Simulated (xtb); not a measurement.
# CH8GeNSb (SMILES [CH3][SbH][GeH2][NH2]): GFN2-xTB

Aim: the vertical ionisation energy of CH8GeNSb at GFN2-xTB, from 2 runs. 

The calculation is run with xtb 6.7.1.

1 further run of the same task is left out (set aside as unsound or not needed).

## Step 1: The system as given

The species is CH8GeNSb (12 atoms), meant as a singlet with charge 0. SMILES: `[CH3][SbH][GeH2][NH2]`. The shape was relaxed beforehand at GFN2-xTB. This is one conformer, not always the lowest.

Bond lengths: C1–Sb2 2.166 Å, Sb2–Ge3 2.622 Å, Ge3–N4 1.833 Å, C1–H5 1.084 Å, C1–H6 1.085 Å, C1–H7 1.085 Å, Sb2–H8 1.717 Å, Ge3–H9 1.521 Å, Ge3–H10 1.519 Å, N4–H11 1.012 Å, N4–H12 1.012 Å. Some angles: C1–Sb2–Ge3 91.8°, Sb2–Ge3–N4 116.1°, C1–Sb2–H8 91.8°, Ge3–Sb2–H8 88.2°, Sb2–C1–H5 110.2°, Sb2–C1–H6 109.1°, Sb2–C1–H7 110.5°, Sb2–Ge3–H9 116.1°, Sb2–Ge3–H10 116.5°, N4–Ge3–H9 101.3°.

## Step 2: Energy and one-electron properties at GFN2-xTB

detailed.inp reads:

```
$cube
   step=0.4
$write
   density=true
$end
```

coord reads:

```
$coord
     -3.322233013398      1.787624222112     -0.164500659149  c
      0.308837940548      3.672493750598     -0.064571941678  sb
      2.596804948677     -0.477042462901      1.384829098648  ge
      1.785469934330     -3.356304775425     -0.362827415928  n
     -4.721178366198      2.992135653949     -1.052407376065  h
     -3.924148578614      1.385717269927      1.754478425886  h
     -3.191596246403      0.031671809849     -1.213941165198  h
      0.943351281413      2.831130988131     -3.132712380360  h
      2.113394108736     -1.308389676907      4.092466484535  h
      5.461478575520     -0.484015552300      1.213978959721  h
     -0.027004186321     -3.926831989711     -0.148022247342  h
      2.122181335216     -3.252313146787     -2.242708067445  h
$end
```

Started as:

```
xtb --chrg 0 --input detailed.inp --parallel 1 -- coord | tee coord.out
```

Log:

```text
* xtb version 6.7.1
[...]
          :  # basis functions                  36          :
[...]
          :  # electrons                        26          :
[...]
          :  Hamiltonian                  GFN2-xTB          :
[...]
          :  net charge                          0          :
          :  unpaired electrons                  0          :
[...]
   *** convergence criteria satisfied after 14 iterations ***
[...]
         ::                     SUMMARY                     ::
         :::::::::::::::::::::::::::::::::::::::::::::::::::::
         :: total energy             -13.272023764583 Eh    ::
         :: gradient norm              0.000313379299 Eh/a0 ::
         :: HOMO-LUMO gap              3.812674926175 eV    ::
         ::.................................................::
         :: SCC energy               -13.387707400401 Eh    ::
         :: -> isotropic ES            0.019343140888 Eh    ::
         :: -> anisotropic ES          0.003356036842 Eh    ::
         :: -> anisotropic XC          0.006031933657 Eh    ::
         :: -> dispersion             -0.008312736096 Eh    ::
         :: repulsion energy           0.115683635817 Eh    ::
         :: add. restraining           0.000000000000 Eh    ::
         :: total charge              -0.000000000000 e     ::
         :::::::::::::::::::::::::::::::::::::::::::::::::::::
[...]
        13        2.0000           -0.3525345              -9.5930 (HOMO)
        14                         -0.2124213              -5.7803 (LUMO)
[...]
     #   Z          covCN         q      C6AA      α(0)
     1   6          3.666    -0.168    24.061     7.035
     2  51          2.762     0.250   366.306    36.445
     3  32          3.634     0.131   169.531    23.395
     4   7          2.552    -0.376    29.728     8.097
     5   1          0.926     0.024     2.675     2.557
     6   1          0.926     0.022     2.697     2.568
     7   1          0.926     0.034     2.535     2.490
     8   1          0.935    -0.114     6.061     3.849
     9   1          0.933    -0.062     4.397     3.279
    10   1          0.933    -0.053     4.162     3.190
    11   1          0.861     0.156     1.363     1.829
    12   1          0.861     0.156     1.363     1.829
[...]
molecular dipole:
                 x           y           z       tot (Debye)
 q only:       -0.205       0.586      -0.032
   full:       -0.855       0.688      -0.271       2.873
molecular quadrupole (traceless):
[...]
          | TOTAL ENERGY              -13.272023764583 Eh   |
          | GRADIENT NORM               0.000313379299 Eh/α |
          | HOMO-LUMO GAP               3.812674926175 eV   |
           -------------------------------------------------
[...]
```

Standard error:

```text
normal termination of xtb
```

Run time: 0.73 s. Hardware: 1 thread of Arm Neoverse N1, shared host.

Atomic charges (e):

| atom | Mulliken |
| --- | --- |
| C1 | -0.168 |
| Sb2 | +0.250 |
| Ge3 | +0.131 |
| N4 | -0.376 |
| H5 | +0.024 |
| H6 | +0.022 |
| H7 | +0.034 |
| H8 | -0.114 |
| H9 | -0.062 |
| H10 | -0.053 |
| H11 | +0.156 |
| H12 | +0.156 |

## Step 3: The doublet cation

xtb.inp reads:

```
$cube
   step=0.4
$write
   density=true
   spin density=true
$end
```

mol.coord reads:

```
$coord
     -3.322233013398      1.787624222112     -0.164500659149  c
      0.308837940548      3.672493750598     -0.064571941678  sb
      2.596804948677     -0.477042462901      1.384829098648  ge
      1.785469934330     -3.356304775425     -0.362827415928  n
     -4.721178366198      2.992135653949     -1.052407376065  h
     -3.924148578614      1.385717269927      1.754478425886  h
     -3.191596246403      0.031671809849     -1.213941165198  h
      0.943351281413      2.831130988131     -3.132712380360  h
      2.113394108736     -1.308389676907      4.092466484535  h
      5.461478575520     -0.484015552300      1.213978959721  h
     -0.027004186321     -3.926831989711     -0.148022247342  h
      2.122181335216     -3.252313146787     -2.242708067445  h
$end
```

Started as:

```
xtb mol.coord --chrg 1 -u 1 -I xtb.inp --gfn 2 --parallel 1 > xtb.out
```

Log:

```text
* xtb version 6.7.1
[...]
          :  # basis functions                  36          :
[...]
          :  # electrons                        25          :
[...]
          :  Hamiltonian                  GFN2-xTB          :
[...]
          :  net charge                          1          :
          :  unpaired electrons                  1          :
[...]
   *** convergence criteria satisfied after 16 iterations ***
[...]
         ::                     SUMMARY                     ::
         :::::::::::::::::::::::::::::::::::::::::::::::::::::
         :: total energy             -12.820138300310 Eh    ::
         :: gradient norm              0.048306135033 Eh/a0 ::
         :: HOMO-LUMO gap              3.997611566746 eV    ::
         ::.................................................::
         :: SCC energy               -12.935821936128 Eh    ::
         :: -> isotropic ES            0.097883454473 Eh    ::
         :: -> anisotropic ES         -0.002780605524 Eh    ::
         :: -> anisotropic XC          0.005114854171 Eh    ::
         :: -> dispersion             -0.006904272484 Eh    ::
         :: repulsion energy           0.115683635817 Eh    ::
         :: add. restraining           0.000000000000 Eh    ::
         :: total charge               1.000000000000 e     ::
         :::::::::::::::::::::::::::::::::::::::::::::::::::::
[...]
        13        1.0000           -0.5514846             -15.0067 (HOMO)
        14                         -0.4045751             -11.0090 (LUMO)
[...]
     #   Z          covCN         q      C6AA      α(0)
     1   6          3.666    -0.192    24.575     7.109
     2  51          2.762     0.477   351.727    35.712
     3  32          3.634     0.168   168.749    23.341
     4   7          2.552    -0.295    27.630     7.807
     5   1          0.926     0.106     1.733     2.059
     6   1          0.926     0.092     1.858     2.132
     7   1          0.926     0.095     1.830     2.115
     8   1          0.935    -0.020     3.430     2.896
     9   1          0.933     0.055     2.253     2.347
    10   1          0.933     0.069     2.097     2.264
    11   1          0.861     0.223     0.996     1.563
    12   1          0.861     0.223     0.996     1.563
[...]
molecular dipole:
                 x           y           z       tot (Debye)
 q only:        0.470       1.001       0.115
   full:        0.096       1.728      -0.025       4.401
molecular quadrupole (traceless):
[...]
          | TOTAL ENERGY              -12.820138300310 Eh   |
          | GRADIENT NORM               0.048306135033 Eh/α |
          | HOMO-LUMO GAP               3.997611566746 eV   |
           -------------------------------------------------
[...]
```

Standard error:

```text
normal termination of xtb
```

It took 0.87 s on 1 thread of Arm Neoverse N1, shared host.

Atomic charges (e):

| atom | Mulliken |
| --- | --- |
| C1 | -0.192 |
| Sb2 | +0.477 |
| Ge3 | +0.168 |
| N4 | -0.295 |
| H5 | +0.106 |
| H6 | +0.092 |
| H7 | +0.095 |
| H8 | -0.020 |
| H9 | +0.055 |
| H10 | +0.069 |
| H11 | +0.223 |
| H12 | +0.223 |

## Step 4: Summary of results

At GFN2-xTB:

| quantity | value |
| --- | --- |
| singlet CH8GeNSb: total energy | -13.27202 Eh |
| singlet CH8GeNSb: dipole moment | 2.87 D |
| singlet CH8GeNSb: HOMO energy | -9.59 eV |
| singlet CH8GeNSb: LUMO energy | -5.78 eV |
| singlet CH8GeNSb: HOMO–LUMO gap | 3.81 eV |
| singlet CH8GeNSb: dispersion energy | -21.83 kJ/mol |
| singlet CH8GeNSb: mean polarisability (D4 model) | 96.6 bohr³ |
| doublet cation: total energy | -12.82014 Eh |
| doublet cation: HOMO energy (partly filled) | -15.01 eV |
| doublet cation: LUMO energy | -11.01 eV |
| doublet cation: dispersion energy | -18.13 kJ/mol |
| doublet cation: mean polarisability (D4 model) | 90.9 bohr³ |
| vertical ionisation energy (to the doublet cation) | 12.296 eV |

In words: Removing an electron at fixed nuclei costs 12.30 eV (284 kcal/mol). xTB total energies overstate such differences by several eV unless an empirical shift is taken off; none is applied here. Mulliken charges (singlet CH8GeNSb) run from -0.38 on N4 to +0.25 on Sb2. Mulliken charges (doublet cation) run from -0.30 on N4 to +0.48 on Sb2.
